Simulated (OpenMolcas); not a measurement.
**Eu³⁺ in CaF2: CASSCF levels and susceptibility**

Which state of Eu³⁺ lies lowest among these ligands, how large is the field, and what χT follows?

The numbers are computed with OpenMolcas 26.06 (state-averaged CASSCF, spin-orbit coupling by RASSI with atomic mean-field integrals), except any that are marked as measured or tabulated.

## 1. Starting point

| Quantity | Value |
| --- | --- |
| Species | Eu³⁺ (europium, Z = 63, 60 electrons) |
| Basis | ANO-RCC-VDZP [7s6p4d2f1g], 180 functions with the ligands |
| Scalar Hamiltonian | DKH2, point nucleus |
| Inactive shells | 1s 2s 2p 3s 3p 3d 4s 4p 4d 5s 5p of the metal, and all ligand shells |
| Active space | 6 electrons in 7 orbitals (4f) |
| Some configurations of this space | 4f6 |
| Orbitals | optimised for the highest spin of each parity, averaged over all roots |

The outer shells:

4f6
```
4f [↑ ][↑ ][↑ ][↑ ][↑ ][↑ ][  ]
```

Eu³⁺ is taken with its 8 nearest fluoride ions at 2.425 Å, on the cation site of CaF2 (a = 5.46294 Å). The rest of the host is ab initio model potentials to 7.6 Å and point charges beyond; the distance is set by hand, nothing relaxes, and no local charge compensation is placed. Ligand basis ANO-RCC-VDZP.

```xyz
21

Eu    0.0000    0.0000    0.0000
F     1.4001    1.4001    1.4001
F     1.4001    1.4001   -1.4001
F     1.4001   -1.4001    1.4001
F     1.4001   -1.4001   -1.4001
F    -1.4001    1.4001    1.4001
F    -1.4001    1.4001   -1.4001
F    -1.4001   -1.4001    1.4001
F    -1.4001   -1.4001   -1.4001
Ca    0.0000    2.7315   -2.7315
Ca    0.0000   -2.7315    2.7315
Ca    0.0000    2.7315    2.7315
Ca    0.0000   -2.7315   -2.7315
Ca    2.7315   -2.7315    0.0000
Ca   -2.7315    2.7315    0.0000
Ca    2.7315    0.0000   -2.7315
Ca   -2.7315    0.0000    2.7315
Ca    2.7315    0.0000    2.7315
Ca   -2.7315    0.0000   -2.7315
Ca    2.7315    2.7315    0.0000
Ca   -2.7315   -2.7315    0.0000
```

Each step is its own input file, run in one work folder so that later steps find the files of earlier ones. Labels, J, g values, rates, χT and fits are worked out afterwards by a script from the matrices that RASSI stores.

## 2. Basis and integrals

Input file a.inp:

```
&GATEWAY
Basis set
Eu.ANO-RCC-VDZP.
Eu1 0.0 0.0 0.0 Angstrom
End of basis
Basis set
F.ANO-RCC-VDZP.
L1 1.400074 1.400074 1.400074 Angstrom
L2 1.400074 1.400074 -1.400074 Angstrom
L3 1.400074 -1.400074 1.400074 Angstrom
L4 1.400074 -1.400074 -1.400074 Angstrom
End of basis
Basis set
Ca.EMB-AIMP.Pascual.0s.0s.ECP.CaF2.
PseudoCharge
* 21 symmetry-unique lattice sites within 7.6 angstrom
End of basis
Basis set
F.EMB-AIMP.Pascual.0s.0s.ECP.CaF2.
PseudoCharge
* 40 symmetry-unique lattice sites within 7.6 angstrom
End of basis
Symmetry
XYZ
AngMom=0.0 0.0 0.0
AMFI
RICD
XField
1348 Angstrom 0
* Evjen-weighted lattice charges
&SEWARD
```

Launch:

```
> OMP_NUM_THREADS=1 MOLCAS_MEM=2457 MOLCAS_PROJECT=a pymolcas a.inp > a.log
```

The program printed:

```text
Basis set label: EU.ANO-RCC...7S6P4D2F1G.

      Electronic valence basis set:
      ------------------
      Associated Effective Charge  63.000000 au
      Associated Actual Charge     63.000000 au
      Nuclear Model: Point charge

      Shell  nPrim  nBasis  Cartesian Spherical Contaminant
         s      25       7        X
         p      22       6        X
         d      15       4                 X
         f      11       2                 X
         g       4       1                 X
                  Relativistic Douglas-Kroll-Hess integrals:
                    - DKH order of Hamiltonian: 2
                    - DKH order of Properties : 0
                  Atomic mean-field integrals
```

## 3. Reference wave functions, septets, 7 roots

Input file a.inp:

```
&RASSCF
FileOrb=start.orb
Symmetry=1
Spin=7
nActEl=6 0 0
Inactive=35 32
Ras2=0 7
CIRoot=7 7 1
SDav=7
CIMx=300
Iter=150 100
PrWF=0.3
OrbListing=Nothing
MaxOrb=0
LevShft=1.0
>>> COPY $Project.JobIph JOB001
```

start.orb holds start orbitals that the driver prepared beforehand, or those of the step before.

The program printed:

```text
Wave function specifications:
      -----------------------------

      Number of closed shell electrons         134
      Number of electrons in active shells       6
      Max number of holes in RAS1 space          0
      Max nr of electrons in RAS3 space          0
      Number of inactive orbitals               67
      Number of active orbitals                  7
      Number of secondary orbitals             106
      Spin quantum number                      3.0
      State symmetry                             1
Orbital specifications:
      -----------------------

      Symmetry species                           1   2
                                                ag  au
      Frozen orbitals                            0   0
      Inactive orbitals                         35  32
      Active orbitals                            0   7
      RAS1 orbitals                              0   0
      RAS2 orbitals                              0   7
      RAS3 orbitals                              0   0
      Secondary orbitals                        57  49
      Deleted orbitals                           0   0
      Number of basis functions                 92  88
      Number of CSFs                             7
      Number of root(s) required                 7
      Iter CI   SX   CI       RASSCF       Energy    max ROT     max BLB   max BLB  Level Ln srch  Step   QN
          iter iter root      energy       change     param      element    value   shift minimum  type update
 Nr of preliminary CI iterations:   1
      Total energies have been shifted. Add               -11000.00 au
        1   1    9    0  -632.45108812    0.00E+00  -5.34E-02   14  53 2 -3.07E-01*  1.09   0.00    SX    NO
        2   1    9    0  -633.21373127   -7.63E-01*  1.92E-02    7  50 2 -8.35E-02*  0.60   0.00    SX    NO
        3   1    9    0  -633.31710904   -1.03E-01* -8.61E-03   32  84 1  2.53E-02*  0.56   0.00    SX    NO
        4   1    9    0  -633.33834409   -2.12E-02*  4.88E-03   29  36 1  1.34E-02*  0.51   0.00    SX    NO
        5   1    8    0  -633.34389343   -5.55E-03*  3.70E-03   29  36 1  7.19E-03*  0.51   1.80    LS   YES
        6   1    9    0  -633.34526857   -1.38E-03* -4.35E-03    9  52 2  1.40E-02*  0.51   1.06    QN   YES
        7   1    8    0  -633.34586854   -6.00E-04* -9.19E-04    8  51 2 -5.21E-03*  0.49   0.81    QN   YES
        8   1    7    0  -633.34597124   -1.03E-04* -4.47E-04   20  38 1  7.70E-04*  0.50   1.25    QN   YES
        9   1    7    0  -633.34598684   -1.56E-05*  2.25E-04   10  50 2 -3.44E-04*  0.50   1.25    QN   YES
       10   1    6    0  -633.34598882   -1.98E-06* -5.88E-05   11  48 2  2.24E-04*  0.50   1.19    QN   YES
       11   1    5    0  -633.34598900   -1.82E-07*  1.67E-05   11  48 2  5.09E-05   0.50   1.19    QN   YES
       12   1    5    0  -633.34598902   -1.42E-08*  2.63E-06   11  51 2  8.16E-06   0.50   1.16    QN   YES
       13   1    4    0  -633.34598902   -1.06E-09  -1.19E-06   12  49 2 -3.80E-06   0.50   1.24    QN   YES
      Convergence after 13 iterations
       14   1    4    0  -633.34598902   -1.31E-10  -1.19E-06   12  49 2 -1.27E-06   0.50   1.24    QN   YES
      Natural orbitals and occupation numbers for root  1
      sym 2:   1.000000  -0.000000   1.000000   1.000000   1.000000   1.000000   1.000000
      Natural orbitals and occupation numbers for root  2
      sym 2:   1.000000   1.000000   1.000000   1.000000   1.000000   1.000000  -0.000000
      Natural orbitals and occupation numbers for root  3
      sym 2:   1.000000   1.000000   1.000000  -0.000000   1.000000   1.000000   1.000000
::    RASSCF root number  1 Total energy: -11633.34881959
::    RASSCF root number  2 Total energy: -11633.34577114
::    RASSCF root number  3 Total energy: -11633.34577114
::    RASSCF root number  4 Total energy: -11633.34577114
::    RASSCF root number  5 Total energy: -11633.34526338
::    RASSCF root number  6 Total energy: -11633.34526338
::    RASSCF root number  7 Total energy: -11633.34526338
```

## 4. Reference wave functions, quintets, 140 roots

Input file a.inp:

```
&RASSCF
FileOrb=start.orb
Symmetry=1
Spin=5
nActEl=6 0 0
Inactive=35 32
Ras2=0 7
CIRoot=140 140 1
SDav=140
CIMx=300
Iter=150 100
PrWF=0.3
OrbListing=Nothing
MaxOrb=0
CIOnly
LevShft=1.0
>>> COPY $Project.JobIph JOB002
```

Launch:

```
> OMP_NUM_THREADS=1 MOLCAS_MEM=2457 MOLCAS_PROJECT=a pymolcas a.inp > a.log
```

The program printed:

```text
Wave function specifications:
      -----------------------------

      Number of closed shell electrons         134
      Number of electrons in active shells       6
      Max number of holes in RAS1 space          0
      Max nr of electrons in RAS3 space          0
      Number of inactive orbitals               67
      Number of active orbitals                  7
      Number of secondary orbitals             106
      Spin quantum number                      2.0
      State symmetry                             1
Orbital specifications:
      -----------------------

      Symmetry species                           1   2
                                                ag  au
      Frozen orbitals                            0   0
      Inactive orbitals                         35  32
      Active orbitals                            0   7
      RAS1 orbitals                              0   0
      RAS2 orbitals                              0   7
      RAS3 orbitals                              0   0
      Secondary orbitals                        57  49
      Deleted orbitals                           0   0
      Number of basis functions                 92  88
      Number of CSFs                           140
      Number of root(s) required               140
      Iter CI   SX   CI       RASSCF       Energy    max ROT     max BLB   max BLB  Level Ln srch  Step   QN
          iter iter root      energy       change     param      element    value   shift minimum  type update
 Nr of preliminary CI iterations:   1
        1   1    0    0-11633.12346061    0.00E+00   0.00E+00   38  45 2 -1.75E-02*  0.00   0.00    SX    NO
      Natural orbitals and occupation numbers for root  1
      sym 2:   0.909861   0.760874   0.785787   0.787156   0.912389   0.919025   0.924908
      Natural orbitals and occupation numbers for root  2
      sym 2:   0.855852   0.760874   0.957110   0.839993   0.799602   0.956649   0.829921
      Natural orbitals and occupation numbers for root  3
      sym 2:   0.743581   0.962946   0.803940   0.848982   0.818403   0.879166   0.942983
::    RASSCF root number  1 Total energy: -11633.23614978
::    RASSCF root number  2 Total energy: -11633.23614978
::    RASSCF root number  3 Total energy: -11633.23574252
::    RASSCF root number  4 Total energy: -11633.23574252
::    RASSCF root number  5 Total energy: -11633.23574252
::    RASSCF root number  6 Total energy: -11633.22151995
::    RASSCF root number  7 Total energy: -11633.22151995
::    RASSCF root number  8 Total energy: -11633.22143107
::    RASSCF root number  9 Total energy: -11633.22143107
::    RASSCF root number 10 Total energy: -11633.22143107
::    RASSCF root number 11 Total energy: -11633.22119460
::    RASSCF root number 12 Total energy: -11633.21959845
::    RASSCF root number 13 Total energy: -11633.21959845
::    RASSCF root number 14 Total energy: -11633.21959845
::    RASSCF root number 15 Total energy: -11633.21934793
::    RASSCF root number 16 Total energy: -11633.21934793
::    RASSCF root number 17 Total energy: -11633.21934793
::    RASSCF root number 18 Total energy: -11633.21902238
::    RASSCF root number 19 Total energy: -11633.21902238
::    RASSCF root number 20 Total energy: -11633.21902238
::    RASSCF root number 21 Total energy: -11633.21900865
::    RASSCF root number 22 Total energy: -11633.21900865
::    RASSCF root number 23 Total energy: -11633.21438911
::    RASSCF root number 24 Total energy: -11633.21438911
::    RASSCF root number 25 Total energy: -11633.21438911
::    RASSCF root number 26 Total energy: -11633.21425972
::    RASSCF root number 27 Total energy: -11633.21425972
::    RASSCF root number 28 Total energy: -11633.21376810
::    RASSCF root number 29 Total energy: -11633.21376810
::    RASSCF root number 30 Total energy: -11633.21376810
```

CIOnly: the orbitals of an earlier block are kept, and only the CI is solved.

## 5. CASSCF: triplets, 162 roots

Input file a.inp:

```
&RASSCF
FileOrb=start.orb
Symmetry=1
Spin=3
nActEl=6 0 0
Inactive=35 32
Ras2=0 7
CIRoot=162 162 1
SDav=588
CIMx=300
Iter=150 100
PrWF=0.3
OrbListing=Nothing
MaxOrb=0
CIOnly
LevShft=1.0
>>> COPY $Project.JobIph JOB003
```

Launch:

```
> OMP_NUM_THREADS=1 MOLCAS_MEM=2457 MOLCAS_PROJECT=a pymolcas a.inp > a.log
```

The program printed:

```text
Wave function specifications:
      -----------------------------

      Number of closed shell electrons         134
      Number of electrons in active shells       6
      Max number of holes in RAS1 space          0
      Max nr of electrons in RAS3 space          0
      Number of inactive orbitals               67
      Number of active orbitals                  7
      Number of secondary orbitals             106
      Spin quantum number                      1.0
      State symmetry                             1
Orbital specifications:
      -----------------------

      Symmetry species                           1   2
                                                ag  au
      Frozen orbitals                            0   0
      Inactive orbitals                         35  32
      Active orbitals                            0   7
      RAS1 orbitals                              0   0
      RAS2 orbitals                              0   7
      RAS3 orbitals                              0   0
      Secondary orbitals                        57  49
      Deleted orbitals                           0   0
      Number of basis functions                 92  88
      Number of CSFs                           588
      Number of root(s) required               162
      Iter CI   SX   CI       RASSCF       Energy    max ROT     max BLB   max BLB  Level Ln srch  Step   QN
          iter iter root      energy       change     param      element    value   shift minimum  type update
 Nr of preliminary CI iterations:   1
        1   1    0    0-11633.11598261    0.00E+00   0.00E+00   38  45 2 -1.89E-02*  0.00   0.00    SX    NO
      Natural orbitals and occupation numbers for root  1
      sym 2:   0.794430   0.705744   0.965918   0.802449   0.946325   0.962461   0.822673
      Natural orbitals and occupation numbers for root  2
      sym 2:   0.814004   0.706092   0.949765   0.790765   0.957679   0.967154   0.814541
      Natural orbitals and occupation numbers for root  3
      sym 2:   0.802749   0.705773   0.946449   0.822519   0.965891   0.962356   0.794264
::    RASSCF root number  1 Total energy: -11633.14300560
::    RASSCF root number  2 Total energy: -11633.14300560
::    RASSCF root number  3 Total energy: -11633.14300560
::    RASSCF root number  4 Total energy: -11633.13876430
::    RASSCF root number  5 Total energy: -11633.13865212
::    RASSCF root number  6 Total energy: -11633.13865212
::    RASSCF root number  7 Total energy: -11633.13865212
::    RASSCF root number  8 Total energy: -11633.13858633
::    RASSCF root number  9 Total energy: -11633.13858633
::    RASSCF root number 10 Total energy: -11633.13858633
::    RASSCF root number 11 Total energy: -11633.13829916
::    RASSCF root number 12 Total energy: -11633.13829916
::    RASSCF root number 13 Total energy: -11633.13784741
::    RASSCF root number 14 Total energy: -11633.13784741
::    RASSCF root number 15 Total energy: -11633.13784741
::    RASSCF root number 16 Total energy: -11633.13670671
::    RASSCF root number 17 Total energy: -11633.13670671
::    RASSCF root number 18 Total energy: -11633.13670671
::    RASSCF root number 19 Total energy: -11633.13663387
::    RASSCF root number 20 Total energy: -11633.13663387
::    RASSCF root number 21 Total energy: -11633.13659472
::    RASSCF root number 22 Total energy: -11633.13659472
::    RASSCF root number 23 Total energy: -11633.13659472
::    RASSCF root number 24 Total energy: -11633.13656239
::    RASSCF root number 25 Total energy: -11633.13656239
::    RASSCF root number 26 Total energy: -11633.13656239
::    RASSCF root number 27 Total energy: -11633.13397548
::    RASSCF root number 28 Total energy: -11633.13397548
::    RASSCF root number 29 Total energy: -11633.13397548
::    RASSCF root number 30 Total energy: -11633.13382303
```

CIOnly: the orbitals of an earlier block are kept, and only the CI is solved.

[end of part 1 of 2]

The OpenMolcas run behind this (21 atoms in its input) needed 1.9 min of wall time on one thread of Arm Neoverse V1. The machine was shared, so the time is rough.
